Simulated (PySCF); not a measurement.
# C3H9Ga: NMR shieldings, spin-spin couplings, relativistic core levels

What do calculations give for the NMR shieldings, spin-spin couplings, relativistic core levels of C3H9Ga (`CC[CH2][GaH2]`)?

Computed with PySCF 2.14.0 and routines of our own; the level stands in each step. Atoms count from 0.

## (1) The system as given

13 atoms, charge 0, multiplicity 1; geometry from: GFN2-xTB.

## (2) Relaxing the molecule at PBE0-D3(BJ)/def2-SVP

What the job is given:

```
{"job": {"xc": "PBE0", "basis": "def2-SVP", "d3": "d3bj", "grid": 1, "maxiter": 30, "shake": 0.01, "kind": "geom"}, "charge": 0, "multiplicity": 1}
C     -1.258060     0.227570    -1.022140
C     -0.842450    -0.338060     0.304500
C      0.568210    -0.890710     0.209500
Ga     1.877700     0.687740    -0.115440
H     -0.581600     1.039050    -1.338160
H     -2.280140     0.685730    -0.958800
H     -1.270010    -0.513410    -1.801610
H     -0.853410     0.460900     1.064580
H     -1.538600    -1.111560     0.630510
H      0.656060    -1.633060    -0.576860
H      0.827780    -1.418360     1.157010
H      3.269950     0.639080    -0.814900
H      1.430400     2.148200     0.390230
```

Launch:

```sh
$ OMP_NUM_THREADS=1 python heavy_run.py task.json out
```

This one command runs all jobs of the session in turn.

What it wrote:

```text
step   0  E = -2043.83239025  max force = 0.023934
step   1  E = -2043.83805107  max force = 0.004823
step   2  E = -2043.83833818  max force = 0.002381
step   3  E = -2043.83842520  max force = 0.001395
step   4  E = -2043.83848915  max force = 0.000851
step   5  E = -2043.83850729  max force = 0.000630
step   6  E = -2043.83851876  max force = 0.000456
step   7  E = -2043.83851997  max force = 0.000370
optimisation converged
```

Run time: 30 s. Hardware: 1 thread of Intel Xeon 6975P-C, shared host; peak memory 0.49 GiB.

Relaxation path:

| step | energy from step 0 (eV) | largest force component (eV/Å) |
| --- | --- | --- |
| 0 | 0.0000 | 1.2307 |
| 1 | -0.1540 | 0.2480 |
| 2 | -0.1619 | 0.1224 |
| 3 | -0.1642 | 0.0717 |
| 4 | -0.1660 | 0.0438 |
| 5 | -0.1665 | 0.0324 |
| 6 | -0.1668 | 0.0234 |
| 7 | -0.1668 | 0.0190 |

Close pairs (by a distance rule), those that changed most:

| bond | before (Å) | after (Å) | change (Å) |
| --- | --- | --- | --- |
| C2–Ga3 | 2.077 | 1.977 | -0.099 |
| Ga3–H12 | 1.609 | 1.579 | -0.030 |
| C0–H6 | 1.076 | 1.102 | +0.027 |
| C0–H5 | 1.122 | 1.101 | -0.021 |
| C0–C1 | 1.501 | 1.521 | +0.020 |
| C2–H9 | 1.085 | 1.105 | +0.020 |
| Ga3–H11 | 1.559 | 1.577 | +0.018 |
| C1–H8 | 1.091 | 1.105 | +0.014 |

The final coordinates are the input of the step that follows.

| at the end point | value |
| --- | --- |
| point group (found at 0.08 Å tolerance) | C1 |
| rotational constants (GHz, main isotopes) | 10.316, 2.204, 1.977 |
| dipole moment (D) | 0.90 |

## (3) NMR shieldings: PBE0/pcJ-1 Ga:dyall-v2z, spin–orbit

What the job is given:

```
{"job": {"kind": "hnmr", "xc": "PBE0", "basis": {"default": "pcJ-1", "Ga": "dyall-v2z"}, "rel": "so"}, "charge": 0, "multiplicity": 1}
C     -1.350168     0.280046    -1.014408
C     -0.849230    -0.335003     0.283432
C      0.605197    -0.790916     0.202174
Ga     1.923846     0.650327    -0.102505
H     -0.760288     1.173574    -1.286021
H     -2.402186     0.595928    -0.942834
H     -1.272410    -0.433742    -1.850879
H     -0.963364     0.400098     1.099181
H     -1.500198    -1.185792     0.554009
H      0.734231    -1.567318    -0.572756
H      0.916426    -1.275498     1.147927
H      3.352459     0.336078    -0.690746
H      1.572148     2.135314     0.301705
```

With the program's defaults for keys left out, this is: PBE0/pcJ-1 Ga:dyall-v2z GIAO NMR shielding, X2C with spin-orbit coupling, screened-nuclear two-electron part, Gaussian nuclei, gas phase.

What it wrote:

```text
spin-free SCF
coarse grid: 45208 points
cycle   1  E = -2063.2027952946  dE = -3.087e-02  |g| = 6.174e-01  |ddm| = 2.588e+00
cycle   2  E = -2063.1568871529  dE =  4.591e-02  |g| = 9.532e-01  |ddm| = 8.182e-01
cycle   3  E = -2063.2578611707  dE = -1.010e-01  |g| = 6.028e-02  |ddm| = 4.328e-01
cycle   4  E = -2063.2581911779  dE = -3.300e-04  |g| = 3.857e-02  |ddm| = 5.973e-02
cycle   5  E = -2063.2584963804  dE = -3.052e-04  |g| = 7.772e-03  |ddm| = 2.850e-02
cycle   6  E = -2063.2585041784  dE = -7.798e-06  |g| = 1.869e-03  |ddm| = 6.485e-03
final grid: 95264 points
cycle   7  E = -2063.2585927638  dE =  4.726e-07  |g| = 2.461e-03  |ddm| = 3.435e-03
cycle   8  E = -2063.2585916489  dE =  1.115e-06  |g| = 3.259e-03  |ddm| = 4.269e-03
cycle   9  E = -2063.2585941957  dE = -2.547e-06  |g| = 1.505e-04  |ddm| = 2.488e-03
cycle  10  E = -2063.2585942002  dE = -4.473e-09  |g| = 5.480e-05  |ddm| = 1.449e-04
converged SCF energy = -2063.2585942002
two-component SCF
cycle   1  E = -2063.2283035132  dE = -2.063e+03  |FDS-SDF| = 1.311e+01
cycle   2  E = -2063.2933737900  dE = -6.507e-02  |FDS-SDF| = 6.411e-02
cycle   3  E = -2063.2934243140  dE = -5.052e-05  |FDS-SDF| = 2.303e-03
cycle   4  E = -2063.2934252521  dE = -9.381e-07  |FDS-SDF| = 1.368e-03
cycle   5  E = -2063.2934253723  dE = -1.202e-07  |FDS-SDF| = 6.182e-04
cycle   6  E = -2063.2934254201  dE = -4.773e-08  |FDS-SDF| = 5.531e-05
cycle   7  E = -2063.2934254228  dE = -2.708e-09  |FDS-SDF| = 2.471e-05
converged, E = -2063.2934254228

Field gradients (au) and densities at the nuclei (bohr^-3)
atom        Vxx        Vyy        Vzz        centre      nuclear mean
  0 C     -0.0059    -0.0240     0.0299        125.726        125.724
  1 C      0.0066     0.0463    -0.0529        125.696        125.693
  2 C      0.0261     0.0516    -0.0777        125.728        125.725
  3 Ga    -2.0270    -2.2741     4.3011      26068.356      26045.973
  4 H     -0.1347    -0.1450     0.2797          0.473          0.473
  5 H     -0.1391    -0.1462     0.2853          0.474          0.474
  6 H     -0.1376    -0.1445     0.2821          0.474          0.474
  7 H     -0.1341    -0.1418     0.2759          0.479          0.479
  8 H     -0.1343    -0.1414     0.2757          0.478          0.478
  9 H     -0.1336    -0.1500     0.2835          0.469          0.469
 10 H     -0.1348    -0.1467     0.2815          0.465          0.465
 11 H     -0.0506    -0.0605     0.1112          0.400          0.400
 12 H     -0.0502    -0.0603     0.1105          0.400          0.400
without picture change
  3 Ga                           4.4292                     39418.252

Core orbital energies (eV)
atom   shell        mean    spread
  3 Ga 1s       -10274.201   0.000
  3 Ga 2s        -1280.876   0.000
  3 Ga 3s         -155.607   0.000
  3 Ga 2p1/2     -1132.385   0.000
  3 Ga 2p3/2     -1104.832   0.088
  3 Ga 3p1/2      -107.208   0.000
  3 Ga 3p3/2      -103.511   0.217
  3 Ga 3d3/2       -22.463   0.178
  3 Ga 3d5/2       -21.984   0.217

Shielding tensors (ppm)
atom      isotropic    diamagn.    paramagn.     s11        s22        s33       span
  0 C       164.92      246.97      -82.06     148.33     159.25     187.17      38.83
  1 C       161.85      242.34      -80.50     155.00     159.08     171.47      16.48
  2 C       154.54      244.23      -89.70     124.05     161.75     177.80      53.75
  3 Ga     1277.96     2542.55    -1264.59     975.36    1289.32    1569.21     593.85
  4 H        30.63       29.96        0.66      26.34      30.44      35.10       8.76
  5 H        30.07       28.93        1.14      25.69      27.01      37.52      11.83
  6 H        30.49       29.50        0.99      26.85      28.51      36.12       9.28
  7 H        29.49       30.11       -0.62      25.51      28.09      34.87       9.37
  8 H        29.33       29.64       -0.31      23.83      27.98      36.18      12.35
  9 H        29.90       29.50        0.40      25.64      29.21      34.85       9.21
 10 H        30.53       29.03        1.50      25.53      28.88      37.19      11.66
 11 H        22.93       27.33       -4.39      14.20      21.06      33.55      19.35
 12 H        22.95       27.66       -4.71      14.85      21.55      32.46      17.60
```

It took 76 s on 1 thread of Intel Xeon 6975P-C, shared host; peak memory 1.5 GiB.

From this job:

| quantity | value |
| --- | --- |
| energy from spin-orbit coupling | -0.0348 Eh |

Orbitals, density, ELF and potential are computed afterwards from the orbital file.

Frontier orbitals at PBE0/dyall-v2z+pcJ-1, with the share of their density that lies nearest to each atom:

| orbital | energy (eV) | lies on |
| --- | --- | --- |
| HOMO | -7.52 | C2 33 %; Ga3 16 %; H8, H11, H12 about 10 % each |
| LUMO | -1.33 | Ga3 48 %; H11, H12 about 16 % each; H4, H10 about 7 % each |

ELF in a plane through or near 5 of the atoms.

Values, 10 rows by 14 columns:
```
0.00 0.00 0.00 0.00 0.00 0.00 0.00 0.00 0.00 0.00 0.00 0.00 0.00 0.00
0.00 0.00 0.00 0.00 0.00 0.00 0.01 0.00 0.00 0.00 0.00 0.00 0.00 0.00
0.00 0.00 0.00 0.00 0.01 0.67 0.70 0.05 0.08 0.50 0.01 0.00 0.00 0.00
0.00 0.00 0.00 0.01 0.03 0.65 0.81 0.30 0.86 0.98 0.14 0.00 0.00 0.00
0.00 0.00 0.51 0.54 0.22 0.71 0.36 0.89 0.60 0.31 0.01 0.00 0.00 0.00
0.00 0.09 0.98 0.90 0.55 0.49 0.56 0.18 0.75 0.69 0.91 0.17 0.00 0.00
0.00 0.03 0.71 0.71 0.17 0.15 0.07 0.81 0.92 0.90 1.00 0.49 0.00 0.00
0.00 0.00 0.02 0.08 0.32 0.51 0.01 0.96 0.98 0.17 0.52 0.02 0.00 0.00
0.00 0.00 0.00 0.00 0.02 0.05 0.00 0.01 0.08 0.00 0.00 0.00 0.00 0.00
0.00 0.00 0.00 0.00 0.00 0.00 0.00 0.00 0.00 0.00 0.00 0.00 0.00 0.00
```
The map spans 11.7 Å across and 8.8 Å up, centred on the molecule. Atoms in the plane (x, y in Å): C0 (1.4, -0.7), C2 (-0.6, 0.9), Ga3 (-2.0, -0.5), H4 (0.8, -1.6), H5 (2.4, -0.9).

On the surface of density 0.002 e/bohr³ the electrostatic potential runs from -0.47 to 2.40 V.

## (4) Spin-spin couplings: PBE0/pcJ-1 Ga:dyall-v2z, spin–orbit

The job, as its differences from that of step 3:

```diff
@@ -1,2 +1,2 @@
-{"job": {"kind": "hnmr", "xc": "PBE0", "basis": {"default": "pcJ-1", "Ga": "dyall-v2z"}, "rel": "so"}, "charge": 0, "multiplicity": 1}
+{"job": {"kind": "hj", "xc": "PBE0", "basis": {"default": "pcJ-1", "Ga": "dyall-v2z"}, "rel": "so", "atoms": [3]}, "charge": 0, "multiplicity": 1}
 C     -1.350168     0.280046    -1.014408
```

Level: PBE0/pcJ-1 Ga:dyall-v2z indirect spin-spin coupling, X2C with spin-orbit coupling, screened-nuclear two-electron part, Gaussian nuclei, gas phase.

What it wrote:

```text
spin-free SCF
coarse grid: 45208 points
cycle   1  E = -2063.2027952946  dE = -3.087e-02  |g| = 6.174e-01  |ddm| = 2.588e+00
cycle   2  E = -2063.1568871529  dE =  4.591e-02  |g| = 9.532e-01  |ddm| = 8.182e-01
cycle   3  E = -2063.2578611707  dE = -1.010e-01  |g| = 6.028e-02  |ddm| = 4.328e-01
cycle   4  E = -2063.2581911779  dE = -3.300e-04  |g| = 3.857e-02  |ddm| = 5.973e-02
cycle   5  E = -2063.2584963804  dE = -3.052e-04  |g| = 7.772e-03  |ddm| = 2.850e-02
cycle   6  E = -2063.2585041784  dE = -7.798e-06  |g| = 1.869e-03  |ddm| = 6.485e-03
final grid: 95264 points
cycle   7  E = -2063.2585927638  dE =  4.726e-07  |g| = 2.461e-03  |ddm| = 3.435e-03
cycle   8  E = -2063.2585916489  dE =  1.115e-06  |g| = 3.259e-03  |ddm| = 4.269e-03
cycle   9  E = -2063.2585941957  dE = -2.547e-06  |g| = 1.505e-04  |ddm| = 2.488e-03
cycle  10  E = -2063.2585942002  dE = -4.473e-09  |g| = 5.480e-05  |ddm| = 1.449e-04
converged SCF energy = -2063.2585942002
two-component SCF
cycle   1  E = -2063.2283035132  dE = -2.063e+03  |FDS-SDF| = 1.311e+01
cycle   2  E = -2063.2933737900  dE = -6.507e-02  |FDS-SDF| = 6.411e-02
cycle   3  E = -2063.2934243140  dE = -5.052e-05  |FDS-SDF| = 2.303e-03
cycle   4  E = -2063.2934252521  dE = -9.381e-07  |FDS-SDF| = 1.368e-03
cycle   5  E = -2063.2934253723  dE = -1.202e-07  |FDS-SDF| = 6.182e-04
cycle   6  E = -2063.2934254201  dE = -4.773e-08  |FDS-SDF| = 5.531e-05
cycle   7  E = -2063.2934254228  dE = -2.708e-09  |FDS-SDF| = 2.471e-05
converged, E = -2063.2934254228

Indirect spin-spin couplings
  i        j     bonds      J/Hz   K/1e19 T2/J   anisotropy/Hz
  3  69Ga   0  13C    3        9.73       13.38         0.9
  3  69Ga   1  13C    2      -11.00      -15.13         1.9
  3  69Ga   2  13C    1      186.96      257.12       214.3
  3  69Ga   4   1H    4       -1.31       -0.45        -4.0
  3  69Ga   5   1H    4       -1.46       -0.50         1.7
  3  69Ga   6   1H    4       -0.77       -0.27         2.8
  3  69Ga   7   1H    3       16.06        5.55         3.4
  3  69Ga   8   1H    3       71.14       24.61         9.0
  3  69Ga   9   1H    2      -19.78       -6.84        28.6
  3  69Ga  10   1H    2      -19.61       -6.78        43.6
  3  69Ga  11   1H    1      695.55      240.58        74.3
  3  69Ga  12   1H    1      680.60      235.41        73.6
```

It took 54 s on 1 thread of Intel Xeon 6975P-C, shared host; peak memory 1.1 GiB.

From this job:

| quantity | value |
| --- | --- |
| energy from spin-orbit coupling | -0.0348 Eh |

## (5) Relativistic core levels: PBE0/pcJ-1 Ga:dyall-v2z, spin–orbit

The job, as its differences from that of step 4:

```diff
@@ -1,2 +1,2 @@
-{"job": {"kind": "hj", "xc": "PBE0", "basis": {"default": "pcJ-1", "Ga": "dyall-v2z"}, "rel": "so", "atoms": [3]}, "charge": 0, "multiplicity": 1}
+{"job": {"kind": "hxps", "xc": "PBE0", "basis": {"default": "pcJ-1", "Ga": "dyall-v2z"}, "rel": "so", "holes": [[3, "2p"]]}, "charge": 0, "multiplicity": 1}
 C     -1.350168     0.280046    -1.014408
```

Level: PBE0/pcJ-1 Ga:dyall-v2z core ionisation, delta-SCF with one localised hole, X2C with spin-orbit coupling, screened-nuclear two-electron part, Gaussian nuclei, gas phase.

What it wrote:

```text
spin-free SCF
coarse grid: 45208 points
cycle   1  E = -2063.2027952946  dE = -3.087e-02  |g| = 6.174e-01  |ddm| = 2.588e+00
cycle   2  E = -2063.1568871529  dE =  4.591e-02  |g| = 9.532e-01  |ddm| = 8.182e-01
cycle   3  E = -2063.2578611707  dE = -1.010e-01  |g| = 6.028e-02  |ddm| = 4.328e-01
cycle   4  E = -2063.2581911779  dE = -3.300e-04  |g| = 3.857e-02  |ddm| = 5.973e-02
cycle   5  E = -2063.2584963804  dE = -3.052e-04  |g| = 7.772e-03  |ddm| = 2.850e-02
cycle   6  E = -2063.2585041784  dE = -7.798e-06  |g| = 1.869e-03  |ddm| = 6.485e-03
final grid: 95264 points
cycle   7  E = -2063.2585927638  dE =  4.726e-07  |g| = 2.461e-03  |ddm| = 3.435e-03
cycle   8  E = -2063.2585916489  dE =  1.115e-06  |g| = 3.259e-03  |ddm| = 4.269e-03
cycle   9  E = -2063.2585941957  dE = -2.547e-06  |g| = 1.505e-04  |ddm| = 2.488e-03
cycle  10  E = -2063.2585942002  dE = -4.473e-09  |g| = 5.480e-05  |ddm| = 1.449e-04
converged SCF energy = -2063.2585942002
two-component SCF
cycle   1  E = -2063.2283035132  dE = -2.063e+03  |FDS-SDF| = 1.311e+01
cycle   2  E = -2063.2933737900  dE = -6.507e-02  |FDS-SDF| = 6.411e-02
cycle   3  E = -2063.2934243140  dE = -5.052e-05  |FDS-SDF| = 2.303e-03
cycle   4  E = -2063.2934252521  dE = -9.381e-07  |FDS-SDF| = 1.368e-03
cycle   5  E = -2063.2934253723  dE = -1.202e-07  |FDS-SDF| = 6.182e-04
cycle   6  E = -2063.2934254201  dE = -4.773e-08  |FDS-SDF| = 5.531e-05
cycle   7  E = -2063.2934254228  dE = -2.708e-09  |FDS-SDF| = 2.471e-05
converged, E = -2063.2934254228

Field gradients (au) and densities at the nuclei (bohr^-3)
atom        Vxx        Vyy        Vzz        centre      nuclear mean
  0 C     -0.0059    -0.0240     0.0299        125.726        125.724
  1 C      0.0066     0.0463    -0.0529        125.696        125.693
  2 C      0.0261     0.0516    -0.0777        125.728        125.725
  3 Ga    -2.0270    -2.2741     4.3011      26068.356      26045.973
  4 H     -0.1347    -0.1450     0.2797          0.473          0.473
  5 H     -0.1391    -0.1462     0.2853          0.474          0.474
  6 H     -0.1376    -0.1445     0.2821          0.474          0.474
  7 H     -0.1341    -0.1418     0.2759          0.479          0.479
  8 H     -0.1343    -0.1414     0.2757          0.478          0.478
  9 H     -0.1336    -0.1500     0.2835          0.469          0.469
 10 H     -0.1348    -0.1467     0.2815          0.465          0.465
 11 H     -0.0506    -0.0605     0.1112          0.400          0.400
 12 H     -0.0502    -0.0603     0.1105          0.400          0.400
without picture change
  3 Ga                           4.4292                     39418.252

Core orbital energies (eV)
atom   shell        mean    spread
  3 Ga 1s       -10274.201   0.000
  3 Ga 2s        -1280.876   0.000
  3 Ga 3s         -155.607   0.000
  3 Ga 2p1/2     -1132.385   0.000
  3 Ga 2p3/2     -1104.832   0.088
  3 Ga 3p1/2      -107.208   0.000
  3 Ga 3p3/2      -103.511   0.217
  3 Ga 3d3/2       -22.463   0.178
  3 Ga 3d5/2       -21.984   0.217

hole in 2p3/2 of atom 3
cycle   1  E = -2021.0275378750  dE = -2.021e+03  |FDS-SDF| = 6.300e+00
cycle   2  E = -2020.7754413527  dE =  2.521e-01  |FDS-SDF| = 5.836e+00
cycle   3  E = -2022.0963833431  dE = -1.321e+00  |FDS-SDF| = 6.473e-01
cycle   4  E = -2022.1153953025  dE = -1.901e-02  |FDS-SDF| = 1.007e-01
cycle   5  E = -2022.1169596318  dE = -1.564e-03  |FDS-SDF| = 4.446e-02
cycle   6  E = -2022.1174580501  dE = -4.984e-04  |FDS-SDF| = 2.197e-03
cycle   7  E = -2022.1174601932  dE = -2.143e-06  |FDS-SDF| = 1.201e-03
cycle   8  E = -2022.1174606681  dE = -4.749e-07  |FDS-SDF| = 3.378e-04
cycle   9  E = -2022.1174607269  dE = -5.878e-08  |FDS-SDF| = 8.764e-05
converged, E = -2022.1174607269

Core binding energies (eV)
atom   line    delta-SCF   -orbital   splitting
  3 Ga 2p3/2    1120.489    1104.83    27.554
```

Wall time 46 s (1 thread of Intel Xeon 6975P-C, shared host); peak memory 1.3 GiB.

Key values:

| quantity | value |
| --- | --- |
| energy from spin-orbit coupling | -0.0348 Eh |

## (6) NMR shieldings: PBE0/pcJ-1 Ga:dyall-v2z, spin-free

The job, as its differences from that of step 5:

```diff
@@ -1,2 +1,2 @@
-{"job": {"kind": "hxps", "xc": "PBE0", "basis": {"default": "pcJ-1", "Ga": "dyall-v2z"}, "rel": "so", "holes": [[3, "2p"]]}, "charge": 0, "multiplicity": 1}
+{"job": {"kind": "hnmr", "xc": "PBE0", "basis": {"default": "pcJ-1", "Ga": "dyall-v2z"}, "rel": "sf"}, "charge": 0, "multiplicity": 1}
 C     -1.350168     0.280046    -1.014408
```

Method: PBE0/pcJ-1 Ga:dyall-v2z GIAO NMR shielding, spin-free X2C, Gaussian nuclei, gas phase.

What it wrote:

```text
spin-free SCF
coarse grid: 45208 points
cycle   1  E = -2063.2027952946  dE = -3.087e-02  |g| = 6.174e-01  |ddm| = 2.588e+00
cycle   2  E = -2063.1568871529  dE =  4.591e-02  |g| = 9.532e-01  |ddm| = 8.182e-01
cycle   3  E = -2063.2578611707  dE = -1.010e-01  |g| = 6.028e-02  |ddm| = 4.328e-01
cycle   4  E = -2063.2581911779  dE = -3.300e-04  |g| = 3.857e-02  |ddm| = 5.973e-02
cycle   5  E = -2063.2584963804  dE = -3.052e-04  |g| = 7.772e-03  |ddm| = 2.850e-02
cycle   6  E = -2063.2585041784  dE = -7.798e-06  |g| = 1.869e-03  |ddm| = 6.485e-03
final grid: 95264 points
cycle   7  E = -2063.2585927638  dE =  4.726e-07  |g| = 2.461e-03  |ddm| = 3.435e-03
cycle   8  E = -2063.2585916489  dE =  1.115e-06  |g| = 3.259e-03  |ddm| = 4.269e-03
cycle   9  E = -2063.2585941957  dE = -2.547e-06  |g| = 1.505e-04  |ddm| = 2.488e-03
cycle  10  E = -2063.2585942002  dE = -4.473e-09  |g| = 5.480e-05  |ddm| = 1.449e-04
converged SCF energy = -2063.2585942002
check of the scalar solution
cycle   1  E = -2063.2585942002  dE = -2.063e+03  |FDS-SDF| = 5.480e-05
cycle   2  E = -2063.2585942001  dE =  6.276e-11  |FDS-SDF| = 5.725e-05
converged, E = -2063.2585942001

Field gradients (au) and densities at the nuclei (bohr^-3)
atom        Vxx        Vyy        Vzz        centre      nuclear mean
  0 C     -0.0059    -0.0240     0.0299        125.726        125.724
  1 C      0.0066     0.0463    -0.0529        125.696        125.693
  2 C      0.0262     0.0517    -0.0778        125.728        125.725
  3 Ga    -2.0270    -2.2740     4.3010      26067.110      26044.726
  4 H     -0.1347    -0.1450     0.2797          0.473          0.473
  5 H     -0.1391    -0.1462     0.2853          0.474          0.474
  6 H     -0.1376    -0.1445     0.2821          0.474          0.474
  7 H     -0.1341    -0.1418     0.2759          0.479          0.479
  8 H     -0.1343    -0.1414     0.2757          0.478          0.478
  9 H     -0.1336    -0.1500     0.2835          0.469          0.469
 10 H     -0.1348    -0.1467     0.2815          0.465          0.465
 11 H     -0.0506    -0.0605     0.1112          0.400          0.400
 12 H     -0.0502    -0.0603     0.1105          0.400          0.400
without picture change
  3 Ga                           4.4298                     39418.462

Core orbital energies (eV)
atom   shell        mean    spread
  3 Ga 1s       -10274.288   0.000
  3 Ga 2s        -1280.892   0.000
  3 Ga 3s         -155.609   0.000
  3 Ga 2p        -1113.897   0.136
  3 Ga 3p         -104.725   0.346
  3 Ga 3d          -22.175   0.294

Shielding tensors (ppm)
atom      isotropic    diamagn.    paramagn.     s11        s22        s33       span
  0 C       163.54      247.88      -84.34     146.70     157.84     186.08      39.38
  1 C       160.65      243.25      -82.60     154.11     157.76     170.06      15.95
  2 C       155.00      245.16      -90.17     127.53     160.49     176.97      49.44
  3 Ga     1093.81     2649.41    -1555.60     776.65    1089.43    1415.36     638.71
  4 H        30.62       29.96        0.67      26.37      30.41      35.10       8.73
  5 H        30.06       28.94        1.12      25.67      26.98      37.52      11.85
  6 H        30.48       29.50        0.98      26.83      28.49      36.12       9.30
  7 H        29.52       30.11       -0.59      25.50      28.10      34.97       9.47
  8 H        29.49       29.64       -0.15      24.11      28.15      36.21      12.10
  9 H        29.94       29.49        0.45      25.70      29.23      34.90       9.21
 10 H        30.54       29.04        1.49      25.54      28.90      37.16      11.62
 11 H        24.59       27.37       -2.78      18.93      21.03      33.82      14.89
 12 H        24.60       27.69       -3.09      19.41      21.64      32.75      13.33
```

Run time: 29 s. Hardware: 1 thread of Intel Xeon 6975P-C, shared host; peak memory 1.4 GiB.

[end of part 1 of 2]
